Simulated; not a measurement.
**HfO2 (cubic fluorite): molecular dynamics**

Aim: for HfO2 (cubic fluorite), 5 runs in a chain (molecular dynamics).

Computed with an electronic-structure code (DFT PBE, scalar-relativistic, plane waves, PAW, unless a step's input says otherwise).

### 1 The structure to begin with

The structure is cubic, space group Fm-3m (No. 225). Conventional cell: a = 5.200 Å, b = 5.200 Å, c = 5.200 Å, α = 90.00°, β = 90.00°, γ = 90.00°. Around Hf (site symmetry m-3m) lie 8 O at 2.25 Å. Around O (site symmetry -43m) lie 4 Hf at 2.25 Å.

Structure file:

```cif
data_structure
_symmetry_space_group_name_H-M 'Fm-3m'
_symmetry_Int_Tables_number 225
_cell_length_a 5.2000
_cell_length_b 5.2000
_cell_length_c 5.2000
_cell_angle_alpha 90.000
_cell_angle_beta 90.000
_cell_angle_gamma 90.000
_cell_volume 140.61
loop_
_atom_site_label
_atom_site_type_symbol
_atom_site_symmetry_multiplicity
_atom_site_Wyckoff_symbol
_atom_site_fract_x
_atom_site_fract_y
_atom_site_fract_z
_atom_site_occupancy
Hf1 Hf 4 a 0.00000 0.00000 0.00000 1
O1 O 8 c 0.25000 0.75000 0.75000 1
```

### 2 Molecular dynamics: HfO2 (cubic fluorite), no spin

File input.yaml:

```yaml
crystal:
  lattice:
    - [0.0, 5.2, 5.2]
    - [5.2, 0.0, 5.2]
    - [5.2, 5.2, 0.0]
  atoms:
    - { symbol: Hf, position: [0.0, 0.0, 0.0] }
    - { symbol: Hf, position: [0.0, 0.0, 0.5] }
    - { symbol: Hf, position: [0.0, 0.5, 0.0] }
    - { symbol: Hf, position: [0.0, 0.5, 0.5] }
    - { symbol: Hf, position: [0.5, 0.0, 0.0] }
    - { symbol: Hf, position: [0.5, 0.0, 0.5] }
    - { symbol: Hf, position: [0.5, 0.5, 0.0] }
    - { symbol: Hf, position: [0.5, 0.5, 0.5] }
    - { symbol: O, position: [0.125, 0.125, 0.125] }
    - { symbol: O, position: [0.125, 0.125, 0.625] }
    - { symbol: O, position: [0.125, 0.625, 0.125] }
    - { symbol: O, position: [0.125, 0.625, 0.625] }
    - { symbol: O, position: [0.625, 0.125, 0.125] }
    - { symbol: O, position: [0.625, 0.125, 0.625] }
    - { symbol: O, position: [0.625, 0.625, 0.125] }
    - { symbol: O, position: [0.625, 0.625, 0.625] }
    - { symbol: O, position: [0.375, 0.375, 0.375] }
    - { symbol: O, position: [0.375, 0.375, 0.875] }
    - { symbol: O, position: [0.375, 0.875, 0.375] }
    - { symbol: O, position: [0.375, 0.875, 0.875] }
    - { symbol: O, position: [0.875, 0.375, 0.375] }
    - { symbol: O, position: [0.875, 0.375, 0.875] }
    - { symbol: O, position: [0.875, 0.875, 0.375] }
    - { symbol: O, position: [0.875, 0.875, 0.875] }
scf:
  occupations: { method: gaussian, width: 0.05 }
output:
  forces: true
  stress: true
hamiltonian:
  xc: pbe
basis:
  ecutwfc: 440
kpoints:
  mp_grid: { grid: [2, 2, 2] }
md:
  timestep: 2.0
  n_steps: 300
  ensemble: npt_langevin
  temperature: 3070
  pressure: 0.0
  fix_cell: [shape]
  initial_velocities: maxwell_boltzmann
  seed: 1
```

Command:

```console
> dft run input.yaml --threads 8 --pin off --max-ram 10240MiB --backend cpu --events-out ev --progress --plain --runs-dir out
```

The program printed (excerpt; [...] marks lines left out):

```text
Warning: md: disabling space-group detection — thermal motion breaks the input geometry's symmetry, so no spatial operation reduces the k-mesh or symmetrises the density; time reversal is kept, so that k and −k are solved as one point where they differ and the mesh holds both, and exact [...]
Warning: RAYON_NUM_THREADS=8 ignored (pool sized by the plan → 8); use --threads N
[...]
Pseudopotentials: kind: paw
Pseudopotential: Hf, paw, valence charge 26, recommended cutoff 420 eV (normal), Hf.paw
Pseudopotential: O, paw, valence charge 6, recommended cutoff 420 eV (normal), O.paw
Functional definition: PBE
[...]
Crystal: 24 atoms, lattice volume = 281.216 Å³
Basis set: ecut = 440 eV (smoothed over ±3.0 %; plane waves to 457.8 eV, density to 1831.1 eV), 6231 PW (Γ), exchange–correlation on 108×108×108 points (8 copies of the dense FFT grid, shifted against one another)
[...]
md step    15: t =    30.00 fs  T =  1965.2 K  F+E_penalty+E_count = -134886.69527670 eV  E_kin = 6.096444 eV  conserved = -134883.00466041 eV  P_inst = 2.5714 GPa  V = 278.2423 Å³  selection 1  (7 SCF iters)
[...]
md step    31: t =    62.00 fs  T =  2231.5 K  F+E_penalty+E_count = -134886.51586039 eV  E_kin = 6.922731 eV  conserved = -134883.01110428 eV  P_inst = 11.3765 GPa  V = 274.0057 Å³  selection 1  (7 SCF iters)
[...]
md step    47: t =    94.00 fs  T =  1907.5 K  F+E_penalty+E_count = -134883.51004411 eV  E_kin = 5.917530 eV  conserved = -134883.00020122 eV  P_inst = 11.2863 GPa  V = 276.0615 Å³  selection 1  (8 SCF iters)
[...]
md step    61: t =   122.00 fs  T =  2339.6 K  F+E_penalty+E_count = -134884.08407683 eV  E_kin = 7.257912 eV  conserved = -134883.01215308 eV  P_inst = 4.9558 GPa  V = 286.6903 Å³  selection 1  (8 SCF iters)
md step    63: t =   126.00 fs  T =  2217.0 K  F+E_penalty+E_count = -134883.92598578 eV  E_kin = 6.877673 eV  conserved = -134883.00824895 eV  P_inst = 4.1553 GPa  V = 288.3327 Å³  selection 1  (8 SCF iters)
```

### 3 More of the same log

Output, continued (excerpt; [...] marks lines left out):

```text
md step    65: t =   130.00 fs  T =  2246.6 K  F+E_penalty+E_count = -134883.78876386 eV  E_kin = 6.969585 eV  conserved = -134883.00828011 eV  P_inst = 3.1390 GPa  V = 290.0801 Å³  selection 1  (8 SCF iters)
[...]
md step    99: t =   198.00 fs  T =  2295.0 K  F+E_penalty+E_count = -134882.52781564 eV  E_kin = 7.119723 eV  conserved = -134882.99608669 eV  P_inst = 0.0417 GPa  V = 305.9072 Å³  selection 1  (9 SCF iters)
[...]
md step   201: t =   402.00 fs  T =  2614.5 K  F+E_penalty+E_count = -134883.90935091 eV  E_kin = 8.110733 eV  conserved = -134883.00596328 eV  P_inst = -4.9251 GPa  V = 298.3957 Å³  selection 1  (8 SCF iters)
md step   203: t =   406.00 fs  T =  2945.6 K  F+E_penalty+E_count = -134884.98866287 eV  E_kin = 9.137937 eV  conserved = -134883.02242947 eV  P_inst = -6.1043 GPa  V = 298.7152 Å³  selection 1  (8 SCF iters)
```

### 4 The output, continued

The log, continued (excerpt; [...] marks lines left out):

```text
md step   205: t =   410.00 fs  T =  3169.9 K  F+E_penalty+E_count = -134885.49724164 eV  E_kin = 9.833725 eV  conserved = -134883.03054381 eV  P_inst = -6.3798 GPa  V = 298.6614 Å³  selection 1  (7 SCF iters)
[...]
md step   229: t =   458.00 fs  T =  2761.1 K  F+E_penalty+E_count = -134882.53432071 eV  E_kin = 8.565563 eV  conserved = -134883.01084890 eV  P_inst = 1.1954 GPa  V = 298.2121 Å³  selection 1  (8 SCF iters)
[...]
  conserved energy: peak-to-peak 5.723e-2 eV (2.384e-3 eV/atom) at the most on one of 2 selections of grids, which stood over 588.0 fs
  cell: V = 309.7279 Å³ at the end; means of 301 rows, the approach among them: V = 295.6243 Å³, P_inst = 1.3194 GPa
  mean static stress (GPa): xx -3.7173  yy -2.7847  zz 1.5879  yz -1.1657  xz 0.3270  xy -0.4297
  the result is of one more SCF, on plane waves selected at the last cell: its energy does not rank with the rows'
```

Run time: 39 min. Hardware: 8 threads of Arm Neoverse N1, shared host; peak memory 2.5 GiB.

### 5 Frames and traces

The trajectory, every 16 steps (energies from step 0); msd is the mean square displacement from the start, the centre of mass held:

| time (fs) | T (K) | potential energy change (meV/atom) | conserved energy change (meV/atom) | volume (Å³/atom) | pressure (GPa) | msd O (Å²) | msd Hf (Å²) |
| --- | --- | --- | --- | --- | --- | --- | --- |
| 0.0 | 2942 | 0.0 | 0.00 | 11.72 | -9.5 | 0.000 | 0.000 |
| 32.0 | 2007 | 157.2 | 0.28 | 11.59 | 2.6 | 0.076 | 0.039 |
| 64.0 | 2257 | 181.7 | -0.23 | 11.40 | 12.7 | 0.178 | 0.090 |
| 96.0 | 1794 | 300.5 | 0.53 | 11.52 | 10.5 | 0.227 | 0.138 |
| 128.0 | 2201 | 283.0 | -0.05 | 12.05 | 3.7 | 0.146 | 0.129 |
| 160.0 | 2459 | 217.3 | -0.02 | 12.50 | 0.4 | 0.229 | 0.095 |
| 192.0 | 2181 | 318.8 | 0.02 | 12.74 | -0.9 | 0.328 | 0.086 |
| 224.0 | 2488 | 273.6 | 0.06 | 12.76 | -5.3 | 0.237 | 0.087 |
| 256.0 | 3559 | 314.4 | -0.78 | 12.62 | -0.5 | 0.339 | 0.110 |
| 288.0 | 2860 | 383.3 | -0.71 | 12.40 | 2.7 | 0.319 | 0.163 |
| 320.0 | 3087 | 411.7 | 0.29 | 12.26 | 2.2 | 0.435 | 0.179 |
| 352.0 | 2740 | 348.7 | -0.28 | 12.28 | 7.3 | 0.537 | 0.192 |
| 384.0 | 2520 | 327.8 | -0.12 | 12.39 | -1.7 | 0.628 | 0.123 |
| 416.0 | 2843 | 255.9 | -0.38 | 12.43 | -4.3 | 0.631 | 0.089 |
| 448.0 | 3207 | 240.8 | -0.77 | 12.45 | -2.5 | 0.553 | 0.095 |
| 480.0 | 3141 | 284.5 | -0.53 | 12.45 | 1.6 | 0.405 | 0.116 |
| 512.0 | 2849 | 266.0 | -0.53 | 12.60 | -1.2 | 0.338 | 0.101 |
| 544.0 | 2028 | 398.7 | 0.55 | 12.68 | 1.5 | 0.405 | 0.118 |
| 576.0 | 2942 | 386.0 | -0.64 | 12.73 | 1.4 | 0.366 | 0.162 |
| 600.0 | 2591 | 380.7 | -0.61 | 12.91 | -4.7 | 0.354 | 0.152 |

time (fs), T (K) and a bar:
```
      0.0       2942 ###################
     26.0       2041 #
     52.0       1998 
     78.0       2142 ###
    104.0       2091 ##
    130.0       2247 #####
    156.0       2336 #######
    182.0       2074 ##
    208.0       2809 ################
    234.0       2831 #################
    260.0       3412 #############################
    286.0       3103 ######################
    314.0       3070 ######################
    340.0       3368 ############################
    366.0       2954 ###################
    392.0       2637 #############
    418.0       2609 ############
    444.0       3078 ######################
    470.0       2704 ##############
    496.0       2136 ###
    522.0       3476 ##############################
    548.0       2818 #################
    574.0       2803 ################
    600.0       2591 ############
```

Pair distribution over the second half of the run:

| r (Å) | g O–O | g Hf–O | g Hf–Hf |
| --- | --- | --- | --- |
| 0.68 | 0.00 | 0.00 | 0.00 |
| 0.84 | 0.00 | 0.00 | 0.00 |
| 1.00 | 0.00 | 0.00 | 0.00 |
| 1.16 | 0.00 | 0.00 | 0.00 |
| 1.32 | 0.00 | 0.00 | 0.00 |
| 1.48 | 0.00 | 0.00 | 0.00 |
| 1.64 | 0.00 | 0.01 | 0.00 |
| 1.80 | 0.00 | 0.67 | 0.00 |
| 1.96 | 0.02 | 2.78 | 0.00 |
| 2.12 | 0.10 | 3.90 | 0.00 |
| 2.28 | 0.38 | 2.78 | 0.00 |
| 2.44 | 1.23 | 1.55 | 0.00 |
| 2.60 | 1.96 | 0.90 | 0.00 |
| 2.76 | 2.24 | 0.47 | 0.00 |
| 2.92 | 1.99 | 0.33 | 0.11 |

First peaks of g(r) that rise above 1 (not always the tallest), and, where a minimum follows, the mean number of second-named atoms round a first-named one up to the next minimum:

| pair | peak (Å) | height | minimum (Å) | neighbours |
| --- | --- | --- | --- | --- |
| Hf–O | 2.12 | 3.9 | - | - |

### 6 Positions and forces

Extended XYZ, with forces in eV/Å:

```xyz
24
Lattice="0.000 5.299 5.299 5.299 0.000 5.299 5.299 5.299 0.000" Properties=species:S:1:pos:R:3:forces:R:3 pbc="T T T" time_fs=150.0 T=2631 dE=4.6748
Hf    0.270    0.231   -0.183   -0.949   -2.155    0.180
Hf    2.933    2.439    0.161   -2.568   -4.482   -6.059
Hf    2.458   -0.310    2.623    0.253   -0.882    0.145
Hf    4.967    2.657    2.678    2.511   -1.221    0.536
Hf   -0.245    2.468    2.672    1.165   -0.559    1.764
Hf    2.681    5.184    2.681   -0.356    0.346    0.282
Hf    2.426    2.516    5.224   -1.848   -0.465   -0.316
Hf    5.243    4.888    5.653    0.389    2.365   -2.036
O     1.203    1.545    0.951   -0.609    0.886    0.216
O     3.791    3.498    1.345    1.640    3.426    1.721
O     3.874    1.057    3.996    2.414    1.158    2.009
O     6.412    3.753    4.042   -1.902    0.046    0.967
O     0.930    3.649    4.235    0.002    0.275    0.215
O     4.270    6.460    4.248    0.067    0.269    0.420
O     3.790    3.749    6.449    0.368   -2.216   -0.729
O     6.403    6.689    6.330    0.410   -0.197   -0.316
O     3.668    3.825    3.775    0.507   -0.829    0.984
O     6.821    6.544    3.294   -1.247    1.528    1.789
O     6.467    4.203    7.119   -0.898   -1.207   -1.253
O     9.068    6.430    6.926    1.240    0.177   -1.422
O     3.970    6.059    6.833   -0.928    2.597   -0.125
O     6.431    9.286    6.628   -0.045    1.024    0.954
O     6.954    6.306    9.249   -0.900    0.275   -0.861
O     8.787    8.831    8.953    1.285   -0.158    0.936
24
Lattice="0.000 5.291 5.291 5.291 0.000 5.291 5.291 5.291 0.000" Properties=species:S:1:pos:R:3:forces:R:3 pbc="T T T" time_fs=300.0 T=3082 dE=8.5620
Hf   -0.194   -0.436    0.218   -0.761    1.238   -1.218
Hf    2.445    2.494   -0.651    1.032   -2.288    4.116
Hf    3.076   -0.356    2.584   -0.709    1.555    1.128
Hf    5.446    2.400    2.459   -0.792   -0.074   -1.757
Hf    0.389    2.458    2.546   -0.501   -1.898   -3.140
Hf    2.737    4.756    2.846    0.605    0.749   -3.583
Hf    2.992    2.203    5.124   -0.607    0.722   -0.566
Hf    5.032    5.288    5.339    3.554   -2.083    0.777
O     0.630    1.653    0.602    3.888    1.415   -2.244
O     3.607    3.447    1.185    1.443    0.528   -1.460
O     4.333    0.967    3.841   -1.440   -0.888    1.150
O     6.893    3.919    3.724   -0.282    0.200    0.229
O     1.775    3.756    4.241   -0.490    0.942    0.150
O     4.260    6.530    4.050   -1.499    0.184   -0.047
O     3.912    3.682    6.692   -0.611   -1.736   -5.489
O     6.538    6.925    6.115   -0.304   -0.426   -1.167
O     4.169    3.429    3.750    0.713    2.170    1.060
O     7.046    6.790    3.487    1.944   -2.638    0.070
O     6.569    4.369    6.618   -0.460   -0.937    1.232
O     9.595    6.006    6.983   -3.230   -0.362    0.128
O     4.004    6.239    6.594   -0.960    1.005    1.377
O     6.405    9.453    6.605    1.745   -0.726    2.819
O     6.895    6.509    8.566    1.020    0.340    1.195
O     9.870    8.985    8.744   -3.297    3.008    5.241
24
Lattice="0.000 5.306 5.306 5.306 0.000 5.306 5.306 5.306 0.000" Properties=species:S:1:pos:R:3:forces:R:3 pbc="T T T" time_fs=450.0 T=3458 dE=5.8098
Hf    0.359   -0.449   -0.429   -0.931    0.289    2.413
Hf    2.851    2.342   -0.385    2.838   -1.471   -1.803
Hf    2.914   -0.694    2.480    0.305    2.049    0.093
Hf    5.519    2.124    1.899    0.523    0.089    0.248
Hf    0.391    2.292    2.464   -0.165    1.159   -1.080
Hf    3.426    4.844    2.562   -1.740    0.862   -1.588
Hf    3.124    2.330    4.793   -0.584   -2.320    0.116
Hf    5.479    4.741    5.179    1.638    1.082    1.107
O     1.382    1.251   -0.088   -2.349   -1.306    2.156
O     4.091    3.563    0.712    0.007    1.497    2.704
O     4.124    0.620    4.016   -0.085    0.115    0.300
O     7.039    3.726    3.971   -0.458    2.807    2.061
O     2.008    3.867    4.087    0.311   -0.346   -0.069
O     4.240    5.881    4.065   -0.427    0.100   -0.729
O     4.294    3.551    6.389   -2.668   -1.630   -2.129
O     6.449    6.684    5.578    1.521    0.178   -1.419
O     4.470    3.207    3.488   -0.645    1.227    0.464
O     7.244    6.476    2.875    0.245    0.571    1.082
O     6.378    4.384    7.059    2.045   -1.388   -0.490
O    10.048    6.146    6.853   -2.327   -0.751   -0.827
O     3.946    6.218    6.465    0.840   -0.515    1.176
O     6.479    9.520    6.819    0.645   -1.686   -1.258
O     7.144    6.849    8.228    1.230   -1.184   -1.287
O     9.723    8.559    9.005    0.231    0.571   -1.241
24
Lattice="0.000 5.370 5.370 5.370 0.000 5.370 5.370 5.370 0.000" Properties=species:S:1:pos:R:3:forces:R:3 pbc="T T T" time_fs=600.0 T=2591 dE=9.1364
Hf    0.709   -0.217   -0.872   -2.774   -2.340    3.093
Hf    3.530    2.495   -0.376   -1.914    1.837   -2.509
Hf    2.821   -0.225    2.158   -0.153    0.746    3.197
Hf    5.731    2.320    2.370   -0.346    1.245   -0.141
Hf    0.385    2.400    1.721   -0.604    1.984    4.721
Hf    3.427    4.873    2.309   -1.558   -0.937    1.512
Hf    3.040    2.253    5.062   -0.495    0.340   -2.469
Hf    5.712    5.406    5.265    2.729   -0.286   -0.643
O     1.646    1.254    0.842    1.421   -1.005   -1.901
O     4.347    3.461    1.045    0.264    1.269    0.441
O     4.024    0.723    4.022    1.811    0.268   -2.899
O     7.443    4.188    4.085   -0.429   -1.603    0.379
O     2.272    4.085    4.335   -0.108   -0.562   -1.129
O     4.053    6.071    4.424    0.926   -1.155   -3.170
O     4.183    3.586    6.536    0.538    0.012   -2.213
O     6.786    6.965    6.149   -0.254   -1.672   -1.066
O     4.341    3.402    3.476    1.903    0.082    0.273
O     6.917    6.704    3.515   -1.065   -0.170   -1.054
O     7.009    4.252    6.945   -1.217   -1.212   -0.640
O     9.405    6.168    6.173    1.995    0.701    4.903
O     4.406    6.328    6.686    0.714    0.087    1.179
O     6.909    9.344    6.678   -1.582   -0.208    1.215
O     7.039    6.410    8.877    0.079    2.836   -2.456
O    10.217    8.721    8.928    0.121   -0.257    1.378
```

### 7 Molecular dynamics

It takes the final geometry of step 2.

File input.yaml:

```yaml
crystal:
  lattice:
    - [0.0, 5.3701134679, 5.3701134679]
    - [5.3701134679, 0.0, 5.3701134679]
    - [5.3701134679, 5.3701134679, 0.0]
  atoms:
    - { symbol: Hf, position: [-0.1673826215, 0.0049983844, 0.1270179707] }
    - { symbol: Hf, position: [-0.1313222361, 0.0613257335, 0.5959844383] }
    - { symbol: Hf, position: [-0.0827287496, 0.4845242775, 0.0407379975] }
    - { symbol: Hf, position: [-0.0969508324, 0.5383574293, 0.5289054131] }
    - { symbol: Hf, position: [0.3478848379, -0.0273311777, 0.0989528652] }
    - { symbol: Hf, position: [0.3495885545, 0.0803858748, 0.5578391311] }
    - { symbol: Hf, position: [0.3979951539, 0.5446101951, 0.0214596026] }
    - { symbol: Hf, position: [0.4618236686, 0.5186464738, 0.5449355137] }
    - { symbol: O, position: [0.0418777516, 0.1148798061, 0.1916849536] }
    - { symbol: O, position: [0.0147819681, 0.1798165879, 0.629640261] }
    - { symbol: O, position: [0.0670874487, 0.6818287488, 0.0675395346] }
    - { symbol: O, position: [0.0772370281, 0.6834487843, 0.7025988926] }
    - { symbol: O, position: [0.5723818051, 0.234789448, 0.188321194] }
    - { symbol: O, position: [0.5998569725, 0.2239661222, 0.5306779295] }
    - { symbol: O, position: [0.5529503382, 0.6642175035, 0.1147539572] }
    - { symbol: O, position: [0.5891863063, 0.5558799616, 0.7078694832] }
    - { symbol: O, position: [0.2362744649, 0.4110953876, 0.3972697569] }
    - { symbol: O, position: [0.3074669937, 0.3470647596, 0.94095572] }
    - { symbol: O, position: [0.3899131909, 0.9033155839, 0.4018342169] }
    - { symbol: O, position: [0.2733291453, 0.8762354724, 0.875187712] }
    - { symbol: O, position: [0.8015051044, 0.4435090825, 0.3769590475] }
    - { symbol: O, position: [0.8485087333, 0.3949770796, 0.8915703339] }
    - { symbol: O, position: [0.7679573482, 0.8851317127, 0.4256939575] }
    - { symbol: O, position: [0.6919878304, 0.970559686, 0.9319458936] }
scf:
  occupations: { method: gaussian, width: 0.05 }
output:
  forces: true
  stress: true
hamiltonian:
  xc: pbe
basis:
  ecutwfc: 440
kpoints:
  mp_grid: { grid: [2, 2, 2] }
md:
  timestep: 2.0
  n_steps: 300
  ensemble: npt_langevin
  temperature: 3070
  pressure: 0.0
  fix_cell: [shape]
  initial_velocities: maxwell_boltzmann
  seed: 2
```

Command:

```console
> dft run input.yaml --threads 8 --pin off --max-ram 10240MiB --backend cpu --events-out ev --progress --plain --runs-dir out
```

The program printed (excerpt; [...] marks lines left out):

```text
Warning: md: disabling space-group detection — thermal motion breaks the input geometry's symmetry, so no spatial operation reduces the k-mesh or symmetrises the density; time reversal is kept, so that k and −k are solved as one point where they differ and the mesh holds both, and exact [...]
Warning: RAYON_NUM_THREADS=8 ignored (pool sized by the plan → 8); use --threads N
[...]
[... 3 set-up lines as earlier in the session ...]
[...]
md step    47: t =    94.00 fs  T =  3228.0 K  F+E_penalty+E_count = -134881.45964790 eV  E_kin = 10.013940 eV  conserved = -134873.90090641 eV  P_inst = -3.8033 GPa  V = 322.1845 Å³  selection 1  (8 SCF iters)
[...]
md step    61: t =   122.00 fs  T =  2428.8 K  F+E_penalty+E_count = -134880.54449891 eV  E_kin = 7.534829 eV  conserved = -134873.88662247 eV  P_inst = -5.7821 GPa  V = 326.5800 Å³  selection 1  (8 SCF iters)
md step    63: t =   126.00 fs  T =  2347.8 K  F+E_penalty+E_count = -134880.53792045 eV  E_kin = 7.283344 eV  conserved = -134873.89014254 eV  P_inst = -6.5918 GPa  V = 327.2403 Å³  selection 1  (8 SCF iters)
```

### 8 The output, continued

Output, continued (excerpt; [...] marks lines left out):

```text
md step    65: t =   130.00 fs  T =  2221.4 K  F+E_penalty+E_count = -134880.43712093 eV  E_kin = 6.891201 eV  conserved = -134873.89164226 eV  P_inst = -7.7397 GPa  V = 327.7719 Å³  selection 1  (8 SCF iters)
[...]
md step    99: t =   198.00 fs  T =  2874.9 K  F+E_penalty+E_count = -134879.73417236 eV  E_kin = 8.918714 eV  conserved = -134873.89009326 eV  P_inst = -9.1091 GPa  V = 325.4301 Å³  selection 2  (8 SCF iters)
[...]
md step   201: t =   402.00 fs  T =  2528.5 K  F+E_penalty+E_count = -134880.87143262 eV  E_kin = 7.844067 eV  conserved = -134873.87741265 eV  P_inst = -2.5546 GPa  V = 305.9654 Å³  selection 2  (8 SCF iters)
md step   203: t =   406.00 fs  T =  2689.8 K  F+E_penalty+E_count = -134880.90117852 eV  E_kin = 8.344393 eV  conserved = -134873.87258991 eV  P_inst = -1.6086 GPa  V = 306.1677 Å³  selection 2  (8 SCF iters)
```

### 9 More of the same log

Output, continued (excerpt; [...] marks lines left out):

```text
md step   205: t =   410.00 fs  T =  3066.4 K  F+E_penalty+E_count = -134881.20994097 eV  E_kin = 9.512675 eV  conserved = -134873.87633453 eV  P_inst = -0.2581 GPa  V = 306.3628 Å³  selection 2  (8 SCF iters)
[...]
md step   229: t =   458.00 fs  T =  3355.0 K  F+E_penalty+E_count = -134881.53721325 eV  E_kin = 10.407920 eV  conserved = -134873.88985798 eV  P_inst = 0.6363 GPa  V = 303.2588 Å³  selection 2  (8 SCF iters)
[...]
  conserved energy: peak-to-peak 4.985e-2 eV (2.077e-3 eV/atom) at the most on one of 3 selections of grids, which stood over 362.0 fs
  cell: V = 291.9229 Å³ at the end; means of 301 rows, the approach among them: V = 310.8019 Å³, P_inst = -0.2629 GPa
  mean static stress (GPa): xx -1.4213  yy -3.6032  zz -5.5010  yz -0.5422  xz -1.0532  xy 0.2234
  the result is of one more SCF, on plane waves selected at the last cell: its energy does not rank with the rows'
```

Wall time 42 min (8 threads of Arm Neoverse N1, shared host); peak memory 2.7 GiB.

(Part 1 of 4 ends here.)
